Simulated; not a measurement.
# AgPd7: levels at named points

Aim: the gap, band edges and levels at named points of AgPd7.

Method: DFT PBEsol, scalar-relativistic, plane waves, PAW.

That is the level of the relaxation; later steps name their own.

### 1 Starting point

It takes space group Fmmm (No. 69, orthorhombic). The conventional cell has a = 7.834 Å, b = 11.079 Å, c = 11.079 Å, α = 90.00°, β = 90.00°, γ = 90.00°. Ag (site symmetry mm2) has 1 Ag at 2.77 Å and 11 Pd at 2.77 Å as nearest neighbours. Around Pd (site symmetry m) lie 2 Ag at 2.77 Å and 10 Pd at 2.77 Å. Around Pd (site symmetry mm2) lie 1 Ag at 2.77 Å and 11 Pd at 2.77 Å. Pd (site symmetry 2) is surrounded by 2 Ag at 2.77 Å and 10 Pd at 2.77 Å. Pd (site symmetry m) has 1 Ag at 2.77 Å and 11 Pd at 2.77 Å as nearest neighbours.

As a file:

```
CELL_PARAMETERS angstrom
-3.91706 -3.91706 3.91706
3.91706 3.91706 3.91706
-3.91706 3.91706 -3.91706
ATOMIC_POSITIONS crystal
Ag 0.00000 0.00000 0.00000
Ag 0.25000 0.00000 0.75000
Pd 0.00000 0.25000 0.75000
Pd 0.50000 0.00000 0.50000
Pd 0.25000 0.25000 0.50000
Pd 0.00000 0.50000 0.50000
Pd 0.75000 0.00000 0.25000
Pd 0.50000 0.25000 0.25000
Pd 0.25000 0.50000 0.25000
Pd 0.00000 0.75000 0.25000
Pd 0.75000 0.25000 0.00000
Pd 0.50000 0.50000 0.00000
Pd 0.25000 0.75000 0.00000
Pd 0.75000 0.50000 0.75000
Pd 0.50000 0.75000 0.75000
Pd 0.75000 0.75000 0.50000
```

### 2 Quick check of gap, pressure and forces

Input file input.yaml:

```yaml
crystal:
  lattice:
    - [-3.9170625, -3.9170625, 3.9170625]
    - [3.9170625, 3.9170625, 3.9170625]
    - [-3.9170625, 3.9170625, -3.9170625]
  atoms:
    - { symbol: Ag, position: [0.0, 0.0, 0.0] }
    - { symbol: Ag, position: [0.25, 0.0, 0.75] }
    - { symbol: Pd, position: [0.0, 0.25, 0.75] }
    - { symbol: Pd, position: [0.5, 0.0, 0.5] }
    - { symbol: Pd, position: [0.25, 0.25, 0.5] }
    - { symbol: Pd, position: [0.0, 0.5, 0.5] }
    - { symbol: Pd, position: [0.75, 0.0, 0.25] }
    - { symbol: Pd, position: [0.5, 0.25, 0.25] }
    - { symbol: Pd, position: [0.25, 0.5, 0.25] }
    - { symbol: Pd, position: [0.0, 0.75, 0.25] }
    - { symbol: Pd, position: [0.75, 0.25, 0.0] }
    - { symbol: Pd, position: [0.5, 0.5, 0.0] }
    - { symbol: Pd, position: [0.25, 0.75, 0.0] }
    - { symbol: Pd, position: [0.75, 0.5, 0.75] }
    - { symbol: Pd, position: [0.5, 0.75, 0.75] }
    - { symbol: Pd, position: [0.75, 0.75, 0.5] }
basis:
  ecutwfc: 420
kpoints:
  mp_grid: { grid: [4, 4, 4] }
hamiltonian:
  xc: pbesol
scf:
  occupations: { method: gaussian, width: 0.1 }
output:
  forces: true
  stress: true
  eigenvalues: true
```

On the command line:

```sh
$ dft run input.yaml --threads 4 --pin off --max-ram 10240MiB --backend cpu --events-out ev --progress --plain --runs-dir out
```

The program printed (excerpt; [...] marks lines left out):

```text
Warning: RAYON_NUM_THREADS=4 ignored (pool sized by the plan → 4); use --threads N
[...]
Pseudopotentials: kind: paw
Pseudopotential: Ag, paw, valence charge 19, recommended cutoff 420 eV (normal), Ag.paw
Pseudopotential: Pd, paw, valence charge 18, recommended cutoff 420 eV (normal), Pd.paw
Functional definition: PBEsol
[...]
Crystal: 16 atoms, lattice volume = 240.404 Å³
Basis set: ecut = 420 eV, 4729 PW (Γ), exchange–correlation on 96×96×96 points (8 copies of the dense FFT grid, shifted against one another)
Bands: 174, of which v1, the nominal top of the filled ones, is band 145 counted from 1 (144 counted from 0)
Symmetry: 8 space group operations
Space group: Fmmm (ITA 69), of the structure as read, at distance tolerance 6.2e-5 Å
k-points: 18 of 64
[...]
SCF iter   1: F=—  HF=-111737.504097 eV  |F-HF|=—  |Δ(HF+E_count)|=         —  Δρ=1.05e-2  dr2=2.27e-1  ethr=1.77e-3  ⟨swp⟩=5.0  Hψ=10821  notcnv=0  defer=203
[...]
SCF iter   7: F=-111737.449387 eV  HF=-111737.449387 eV  |F-HF|=4.83e-8  |Δ(HF+E_count)|=   2.28e-7  Δρ=4.59e-6  dr2=7.52e-8  ethr=3.45e-11  ⟨swp⟩=7.4  Hψ=13039  notcnv=0
[...]
SCF converged after 7 iterations
Free energy (F): -111737.449387 eV
[...]
E sigma→0 (E₀):  -111737.362294 eV
Entropy (-TS):   -0.174186 eV (-10.887 meV/atom)
Fermi energy:    19.184403 eV
[...]
--- Forces (eV/Å), atoms counted from 1 ---
  atom   1  Ag     0.00000000     0.07141855    -0.07141855
  atom   2  Ag     0.00000000    -0.07141855     0.07141855
  atom   3  Pd     0.27936012     0.13258050     0.13258050
  atom   4  Pd     0.00000000    -0.09757898     0.09757898
  atom   5  Pd    -0.00000000     0.12691485     0.12691485
  atom   6  Pd     0.00000000    -0.11598000    -0.11250529
  atom   7  Pd     0.00000000     0.09757898    -0.09757898
  atom   8  Pd    -0.27936012     0.13258050     0.13258050
[...]
--- Stress (GPa, compression-positive) ---
       -2.578128       0.000000      -0.000000
        0.000000      -2.758670       0.060140
       -0.000000       0.060140      -2.758670
  P = ⅓ Tr σ = -2.6985 GPa (-26.985 kbar)
--- Band table (eV; the first three rows and the last of 18) ---
[...]
```

Run time: 14 s. Hardware: 4 threads of AMD EPYC 7R43 (Zen 3), shared host; peak memory 1.4 GiB.

The probe gives pressure -2.7 GPa, largest force 0.34 eV/Å, gap on this mesh none (metal). The gap decides the next run's mesh: 6×6×6 points.

### 3 The relaxation

input.yaml, as its differences from that of step 2:

```diff
@@ -25,3 +25,3 @@
 kpoints:
-  mp_grid: { grid: [4, 4, 4] }
+  mp_grid: { grid: [6, 6, 6] }
 hamiltonian:
@@ -34 +34,10 @@
   eigenvalues: true
+  write_density: true
+  write_potential: true
+  elf: true
+  volumetric_format: npy
+relax:
+  adjacent_minimum: "off"
+  f_tol: 0.005
+  max_steps: 80
+  cell: { stress_tol: 0.05 }
```

On the command line:

```sh
$ dft run input.yaml --threads 4 --pin off --max-ram 10240MiB --backend cpu --events-out ev --progress --plain --runs-dir out
```

The program printed:

```text
Warning: RAYON_NUM_THREADS=4 ignored (pool sized by the plan → 4); use --threads N
Engine: dft, x86_64-unknown-linux-gnu
[... 4 set-up lines as earlier in the session ...]
  exchange = pbesol_x
  correlation = pbesol_c
Crystal: 16 atoms, lattice volume = 240.404 Å³
Basis set: ecut = 420 eV, 4729 PW (Γ), exchange–correlation on 96×96×96 points (8 copies of the dense FFT grid, shifted against one another)
Bands: 174, of which v1, the nominal top of the filled ones, is band 145 counted from 1 (144 counted from 0)
[... 2 set-up lines as earlier in the session ...]
k-points: 46 of 216
Non-local potential: Ag, projectors of the file, l = 0: 3, l = 1: 2, l = 2: 2, l = 3: 1
Non-local potential: Pd, projectors of the file, l = 0: 2, l = 1: 2, l = 2: 2, l = 3: 1
PAW form: soft (Blöchl's): semilocal exchange-correlation on the pseudo side does not see the compensation charge
PAW frozen core: Ag, regenerated for the run's functional, and the local potential with it (the file was generated under x = pbe(κ = 0.804, μ = 0.2195149727645171), c = pbe(β = 0.06672455060314922))
PAW frozen core: Pd, regenerated for the run's functional, and the local potential with it (the file was generated under x = pbe(κ = 0.804, μ = 0.2195149727645171), c = pbe(β = 0.06672455060314922))
PAW one-centre angular grid: Ag, 590 points (default); XC on 64 Gauss nodes
PAW one-centre angular grid: Pd, 590 points (default); XC on 64 Gauss nodes
Initial density: superposition of atomic densities (neutral atoms: chi_scale 0, normalization atom), corrected by the library's trained network
Initial wavefunctions: pseudopotential atomic-orbital guess
Functional: x = pbesol(κ = 0.804, μ = 0.12345679012345678), c = pbesol(β = 0.046)
SCF iter   1: F=—  HF=-111737.598444 eV  |F-HF|=—  |Δ(HF+E_count)|=         —  Δρ=1.08e-2  dr2=2.41e-1  ethr=1.77e-3  ⟨swp⟩=5.0  Hψ=27786  notcnv=0  defer=499
preconditioner: auto → Kerker (q_TF=auto, 2.815 Å⁻¹)  [metal: Δε(μ)=0.002 eV  Ē_g=8.816 eV  σ=0.100 eV  W_gap=0.01  n_scr=86 (ndim 8)  ℏωp=30.5 eV  f_vac=0.000  D(μ)=32.34/eV (n_scr^D=458)]
SCF iter   2: F=—  HF=-111737.549111 eV  |F-HF|=—  |Δ(HF+E_count)|=   4.93e-2  Δρ=4.20e-3  dr2=4.06e-2  ethr=8.30e-5  ⟨swp⟩=2.0  Hψ=12940  notcnv=0  defer=560
SCF iter   3: F=—  HF=-111737.539948 eV  |F-HF|=—  |Δ(HF+E_count)|=   9.16e-3  Δρ=7.27e-4  dr2=1.62e-3  ethr=1.40e-5  ⟨swp⟩=2.0  Hψ=10380  notcnv=0  defer=560
SCF iter   4: F=—  HF=-111737.539662 eV  |F-HF|=—  |Δ(HF+E_count)|=   2.86e-4  Δρ=1.65e-4  dr2=1.90e-4  ethr=5.60e-7  ⟨swp⟩=2.1  Hψ=9817  notcnv=0  defer=560
SCF iter   5: F=—  HF=-111737.539615 eV  |F-HF|=—  |Δ(HF+E_count)|=   4.79e-5  Δρ=5.99e-5  dr2=1.11e-5  ethr=6.54e-8  ⟨swp⟩=2.0  Hψ=10656  notcnv=0  defer=560
SCF iter   6: F=—  HF=-111737.539412 eV  |F-HF|=—  |Δ(HF+E_count)|=   2.02e-4  Δρ=1.92e-5  dr2=1.57e-6  ethr=3.82e-9  ⟨swp⟩=2.1  Hψ=13319  notcnv=0  defer=560
SCF iter   7: F=-111737.539412 eV  HF=-111737.539412 eV  |F-HF|=5.11e-8  |Δ(HF+E_count)|=   2.55e-7  Δρ=4.67e-6  dr2=7.79e-8  ethr=3.45e-11  ⟨swp⟩=10.7  Hψ=55143  notcnv=0
SCF 1 converged in 7 iterations: F = -111737.539412 eV  dr2 = 7.79e-8
relax step   1: F+E_penalty+E_count = -111737.53941179 eV  Δ(F+E_penalty+E_count) = +0.000e0 eV  max|allowed force component| = 2.834e-1 eV/Å  Δτ_max = 0.0000 Å  P = -2.892 GPa  Ω = 240.404 Å³  (7 SCF iters, dr2 threshold 1.00e-7 eV, accepted)
[... 13 lines left out ...]
relax step   2: F+E_penalty+E_count = -111737.55766447 eV  Δ(F+E_penalty+E_count) = -1.825e-2 eV  max|allowed force component| = 1.281e-1 eV/Å  Δτ_max = 0.0385 Å  P = +3.401 GPa  Ω = 232.796 Å³  energy of the carried Pulay correction = +2.146e-3 eV  (6 SCF iters, dr2 threshold 1.60e-6 eV, accepted)
[... 11 lines left out ...]
relax step   3: F+E_penalty+E_count = -111737.60312395 eV  Δ(F+E_penalty+E_count) = -4.546e-2 eV  max|allowed force component| = 2.452e-2 eV/Å  Δτ_max = 0.0110 Å  P = -0.131 GPa  Ω = 236.858 Å³  energy of the carried Pulay correction = +9.919e-4 eV  (6 SCF iters, dr2 threshold 1.60e-6 eV, accepted)
[... 10 lines left out ...]
relax step   4: F+E_penalty+E_count = -111737.60345941 eV  Δ(F+E_penalty+E_count) = -3.355e-4 eV  max|allowed force component| = 5.262e-3 eV/Å  Δτ_max = 0.0038 Å  P = -0.003 GPa  Ω = 236.708 Å³  energy of the carried Pulay correction = +1.034e-3 eV  (6 SCF iters, dr2 threshold 4.63e-8 eV, accepted)
[... 10 lines left out ...]
relax step   5: F+E_penalty+E_count = -111737.60347040 eV  Δ(F+E_penalty+E_count) = -1.099e-5 eV  max|allowed force component| = 3.597e-4 eV/Å  Δτ_max = 0.0005 Å  P = -0.000 GPa  Ω = 236.705 Å³  energy of the carried Pulay correction = +1.035e-3 eV  (6 SCF iters, dr2 threshold 1.73e-9 eV, accepted)
[... 15 lines left out ...]
relax step   6: F+E_penalty+E_count = -111737.60242437 eV  Δ(F+E_penalty+E_count) = +1.046e-3 eV  max|allowed force component| = 3.638e-4 eV/Å  Δτ_max = 0.0000 Å  P = +0.007 GPa  Ω = 236.705 Å³  stress off target by 1.05e-2 GPa  SCF on the basis re-selected at this cell (its energy is not comparable with the rows above)  (8 SCF iters)
basis re-selected at this cell: Δ(F+E_penalty+E_count) = +1.046e-3 eV, ΔP = +0.007 GPa vs the last step (what re-selecting the basis moved, of the pressure what is left beyond the Pulay correction that the steps carried, after the strain that the cell walked since its last selection, with what the two solves' SCF thresholds leave and, on support functions, any second-order correction that the steps lacked; it is no measure of the basis error at this ecutwfc). This SCF's stress stands 1.05e-2 GPa from its target on what of the cell is left free (relax.cell.stress_tol is 5.00e-2 GPa) and its largest allowed force component is 3.64e-4 eV/Å (relax.f_tol is 5.00e-3 eV/Å): within both
SCF converged after 8 iterations
Free energy (F): -111737.602424 eV
Harris-Foulkes:  -111737.602424 eV  (|F-HF|=0.00e0)
Internal energy: -111737.442031 eV  (E = F + TS)
E sigma→0 (E₀):  -111737.522227 eV
Entropy (-TS):   -0.160394 eV (-10.025 meV/atom)
Fermi energy:    19.588825 eV
--- Per-component energies (eV) ---
  E_band       = -2315.159786
  E_kinetic    = 8248.107419
  E_local      = -28506.439324  (includes V_loc(G=0)·N_el)
  E_nonlocal   = 3235.375265
  E_hartree    = 11786.013964
  E_xc         = -2717.010243
  E_vxc        = -3427.993601  (∫ρ·V_xc dr)
  E_paw        = -59256.648836  (= ΣΔE_a)
  E_vpaw       = -5436.241296  (= ΣTr[D̂ρ^β])
  E_aug_tail   = 0.003823  (compensation charges beyond the density's cutoff)
  E_ewald      = -44531.724913
  E_core_change = 4.880815  (= ΣΔE_core)
  E_smearing   = -0.160394  (= −TS)
  E_closure    = -0.000000  (closes the sum)
  Σ components = -111737.602424   (vs F -111737.602424, Δ=0.00e0)
--- Forces (eV/Å), atoms counted from 1 ---
  atom   1  Ag     0.00000000    -0.00028896     0.00028896
  atom   2  Ag    -0.00000000     0.00028896    -0.00028896
  atom   3  Pd    -0.00010575     0.00017279     0.00017279
  atom   4  Pd    -0.00000000    -0.00035415     0.00035415
  atom   5  Pd     0.00000000    -0.00011277    -0.00011277
  atom   6  Pd    -0.00000000    -0.00029692     0.00036379
  atom   7  Pd     0.00000000     0.00035415    -0.00035415
  atom   8  Pd     0.00010575     0.00017279     0.00017279
  atom   9  Pd     0.00000000     0.00029692    -0.00036379
  atom  10  Pd     0.00000000     0.00011277     0.00011277
  atom  11  Pd    -0.00000000    -0.00011277    -0.00011277
  atom  12  Pd    -0.00000000    -0.00036379     0.00029692
  atom  13  Pd     0.00010575    -0.00017279    -0.00017279
  atom  14  Pd     0.00000000     0.00036379    -0.00029692
  atom  15  Pd     0.00000000     0.00011277     0.00011277
  atom  16  Pd    -0.00010575    -0.00017279    -0.00017279
  max |Σ_I F_I| component: 6.72e-18 eV/Å
--- Stress (GPa, compression-positive) ---
        0.000605       0.000000      -0.000000
        0.000000       0.009867      -0.000675
       -0.000000      -0.000675       0.009867
  P = ⅓ Tr σ = 0.0068 GPa (0.068 kbar)
--- Band table (eV; the first three rows and the last of 46) ---
  k-point 0: bands = ["-71.7785", "-71.7727", "-64.4002", "-64.3579", "-64.3561", "-64.3556", "-64.3551", "-64.3545", "-64.3523", "-64.3519", "-64.3511", "-64.3459", "-64.3441", "-64.3368", "-64.3316", "-64.3293", "-35.3206", "-35.2854", "-35.2817", "-35.2774", "-35.2751", "-35.2448", "-30.3070", "-30.3056", "-30.2992", "-30.2502", "-30.2483", "-30.2427", "-30.2370", "-30.2271", "-30.2125", "-30.1928", "-30.1914", "-30.1798", "-30.1758", "-30.1432", "-30.1309", "-30.1307", "-30.1230", "-30.1228", "-30.1208", "-30.1082", "-30.0918", "-30.0888", "-30.0882", "-30.0800", "-30.0760", "-30.0750", "-30.0744", "-30.0323", "-30.0189", "-30.0165", "-30.0148", "-30.0086", "-30.0078", "-30.0019", "-29.9991", "-29.9835", "-29.9835", "-29.9754", "-29.9687", "-29.9475", "-29.9426", "-29.9419", "12.2581", "13.8921", "13.9763", "14.0768", "14.1799", "14.1841", "14.2229", "14.9699", "15.0932", "15.1471", "15.1975", "15.2229", "15.3421", "15.5600", "15.5764", "15.5803", "15.6294", "15.6566", "15.6647", "15.7487", "15.7632", "15.8128", "15.8662", "15.8783", "15.8882", "15.9129", "15.9314", "15.9825", "15.9978", "16.1132", "16.1207", "16.1235", "16.1267", "16.1299", "16.1443", "16.4912", "16.4931", "16.4965", "16.5067", "16.5151", "16.5221", "16.5286", "16.5393", "16.6368", "16.6953", "16.6953", "17.2225", "17.2670", "17.2718", "17.3096", "17.6631", "17.7065", "17.7217", "17.7226", "17.7409", "17.7465", "17.7538", "17.7671", "17.7684", "17.7722", "17.8909", "18.0380", "18.1036", "18.1918", "18.2999", "18.3063", "18.3266", "18.3720", "18.3752", "18.3794", "18.3879", "18.3941", "19.3369", "19.4458", "19.5155", "19.5877", "19.7315", "19.7385", "19.7697", "19.7775", "19.9209", "21.5718", "21.6143", "21.6802", "21.7126", "21.7151", "21.7214", "21.7256", "21.7294", "21.7363", "21.7394", "21.8556", "21.8614", "22.7303", "22.7368", "22.7412", "29.9531", "29.9767", "30.0379", "31.6170", "31.6443", "31.7356", "31.7946", "31.8022", "31.8392", "31.8930", "31.9016", "31.9225", "31.9330", "31.9552"]
[... 3 lines left out ...]
--- Relaxed structure (5 steps of the walk, 5 accepted, 1 SCFs on fresh bases) ---
  F+E_penalty+E_count = -111737.60242437 eV   max|allowed force component| = 3.638e-4 eV/Å   (the final SCF, on the basis selected at the relaxed cell)
  cell:  # Å, volume = 236.7049 Å³
    - [-3.8978076001610016, -3.8944367364945607, 3.8944367364945607]
    - [3.8978076001610016, 3.8983630953337305, 3.8983630953337305]
    - [-3.8978076001610016, 3.8944367364945607, -3.8944367364945607]
  atoms:
    - { symbol: Ag, position: [8.256453681616619e-5, -5.421010862427522e-20, -8.2564536816166e-5] }
    - { symbol: Ag, position: [0.24991743546318376, 0.0, 0.7500825645368161] }
    - { symbol: Pd, position: [-0.002423304313676544, 0.2524298487145381, 0.7475766956863233] }
    - { symbol: Pd, position: [0.5001789347569965, -2.439454888092385e-19, 0.49982106524300335] }
    - { symbol: Pd, position: [0.25115602410946397, 0.252312048218928, 0.5011560241094639] }
    - { symbol: Pd, position: [-0.00043989991801201455, 0.49890840385973906, 0.4993483037777511] }
    - { symbol: Pd, position: [0.7498210652430034, 0.0, 0.25017893475699654] }
    - { symbol: Pd, position: [0.5048531530282147, 0.25242984871453816, 0.2548531530282147] }
    - { symbol: Pd, position: [0.25043989991801197, 0.5010915961402608, 0.2506516962222488] }
    - { symbol: Pd, position: [-0.0011560241094640267, 0.747687951781072, 0.248843975890536] }
    - { symbol: Pd, position: [0.7511560241094639, 0.252312048218928, 0.0011560241094639998] }
    - { symbol: Pd, position: [0.5006516962222488, 0.5010915961402609, 0.00043989991801197183] }
    - { symbol: Pd, position: [0.25242330431367654, 0.7475701512854618, 0.002423304313676513] }
    - { symbol: Pd, position: [0.7493483037777511, 0.4989084038597391, 0.7495601000819879] }
    - { symbol: Pd, position: [0.4988439758905359, 0.747687951781072, 0.748843975890536] }
    - { symbol: Pd, position: [0.7451468469717852, 0.7475701512854618, 0.49514684697178524] }
```

It took 3.6 min on 4 threads of AMD EPYC 7R43 (Zen 3), shared host; peak memory 2 GiB.

Relaxation path:

```csv
step,energy from step 1 (eV/cell),largest force component (eV/Å),pressure (GPa),volume (Å³)
1,0.0000,0.2834,-2.89,240.40
2,-0.0183,0.1281,3.40,232.80
3,-0.0637,0.0245,-0.13,236.86
4,-0.0640,0.0053,0.00,236.71
5,-0.0641,0.0004,0.00,236.70
6,-0.0630,0.0004,0.01,236.70
```

Step 1 is the start. Step 6 repeats the geometry before it on a plane-wave basis chosen anew for that cell, so its energy need not be comparable with the rows above.

|  | before | after | change |
| --- | --- | --- | --- |
| a (Å) | 6.785 | 6.747 | -0.5 % |
| b (Å) | 6.785 | 6.752 | -0.5 % |
| c (Å) | 6.785 | 6.747 | -0.5 % |
| β (°) | 109.47 | 109.42 | 0.0 % |
| volume (Å³/atom) | 15.03 | 14.79 | -1.5 % |
| shortest distance (Å) | 2.770 | 2.727 | -1.6 % |
| space group (0.01 Å) | Fmmm | Fmmm | same |

Forces and stress were held to the start's 8 operations: a distortion of lower symmetry was not tested.

Density in a lattice plane of the grid's cell (edges 6.75 and 6.75 Å, at 1.000 of the third edge), which holds Ag and Pd.

Ten even steps from '0' (0.12 e/Å³) to '9' (21.12 e/Å³):
```
631000000000000000000035
200000000000000000000012
000000121000000000000000
000013663000000000000000
000037973000000000000000
000036631000000000000000
000012100000000000000000
000000000000121000000000
000000000013553000000000
000000000035653000000000
000000000035531000000000
000000000012100000000000
000000000000000000121000
000000000000000013553000
000000000000000035653000
000000000000000035531000
000000000000000012100000
121000000000000000000000
653000000000000000000013
973000000000000000000037
```
Columns run along the first of these edges and rows up along the second, over one cell in 24 and 20 even steps from the bottom left corner. Atoms in the plane (fractional): Ag at (0.00, 1.00), Ag at (0.25, 0.75), Pd at (0.50, 0.50), Pd at (0.75, 0.25).

ELF in the same plane.

Ten even steps from ' ' (0.15) to '@' (0.87):
```
##**==..                                  --++##
==--..      ......                        ::==++
..      ..--==++==::                        ....
      ..==**####++--                            
      ::++%%@@%%++::                            
      --++####**==..                            
      ::==++==--..      ..::::..                
        ......      ..--==++++--..              
                  ..==++--==++--..              
                  --++--  --++--                
                ..--++==--++==..                
                ..--++++==--..      ..::::..    
                  ..::::..      ..--==++++--..  
                              ..==++--==++--..  
                              --==--..--==--    
                            ..--++==--++==..    
......                      ..--++++==--..      
==++==::                      ..::::..      ..--
####++--..                                ..==**
@@%%++--                                  ::++%%
```
Columns run along the first of these edges and rows up along the second, over one cell in 24 and 20 even steps from the bottom left corner. Atoms in the plane (fractional): Ag at (0.00, 1.00), Ag at (0.25, 0.75), Pd at (0.50, 0.50), Pd at (0.75, 0.25).

Both are smooth fields of the valence electrons: close to the nuclei they are not physical.

(Continued in part 2 of 2.)
